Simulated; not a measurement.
# YbB6: the cost of one run

Program: an electronic-structure code. Level of theory: DFT r²SCAN, scalar-relativistic, plane waves, PAW (the target; the first runs use scalar-relativistic PBE). These are calculated values, not measurements.

The COD entry's cell or inner coordinates are ideal or old and differ from later refinements, so a difference from it is no clean test against experiment.

### 1 The system as given

Symmetry: Pm-3m, No. 221, cubic system. The conventional cell has a = 4.144 Å, b = 4.144 Å, c = 4.144 Å, α = 90.00°, β = 90.00°, γ = 90.00°. Yb (site symmetry m-3m) is surrounded by 24 B at 3.05 Å. Around B (site symmetry 4mm) lie 5 B at 1.72 Å.

Structure file:

```xyz
7
Lattice="4.1444 0.0000 0.0000 0.0000 4.1444 0.0000 0.0000 0.0000 4.1444" Properties=species:S:1:pos:R:3 pbc="T T T"
Yb    0.0000    0.0000    0.0000
B     0.8579    2.0722    2.0722
B     2.0722    0.8579    2.0722
B     3.2865    2.0722    2.0722
B     2.0722    3.2865    2.0722
B     2.0722    2.0722    0.8579
B     2.0722    2.0722    3.2865
```

### 2 Relaxing cell and atoms (PBE, 6×6×6 mesh)

Contents of input.yaml:

```yaml
crystal:
  lattice:
    - [4.1444, 0.0, 0.0]
    - [0.0, 4.1444, 0.0]
    - [0.0, 0.0, 4.1444]
  atoms:
    - { symbol: Yb, position: [0.0, 0.0, 0.0] }
    - { symbol: B, position: [0.207, 0.5, 0.5] }
    - { symbol: B, position: [0.5, 0.207, 0.5] }
    - { symbol: B, position: [0.793, 0.5, 0.5] }
    - { symbol: B, position: [0.5, 0.793, 0.5] }
    - { symbol: B, position: [0.5, 0.5, 0.207] }
    - { symbol: B, position: [0.5, 0.5, 0.793] }
basis:
  ecutwfc: 420
  ecutrho_ratio: 4
kpoints:
  mp_grid: { grid: [6, 6, 6] }
hamiltonian:
  xc: pbe
scf:
  occupations: { method: gaussian, width: 0.05 }
output:
  forces: true
  stress: true
  eigenvalues: true
relax:
  f_tol: 0.03
  max_steps: 60
  cell: { stress_tol: 0.3 }
```

The run is started by

```
> dft run input.yaml --threads 4 --pin off --max-ram 10240MiB --backend cpu --events-out ev --progress --plain --runs-dir out
```

What time and memory should one allow on 4 threads of Intel Xeon Platinum 8488C (Sapphire Rapids), shared host?

About 3 s, with a peak of 0.48 GiB.
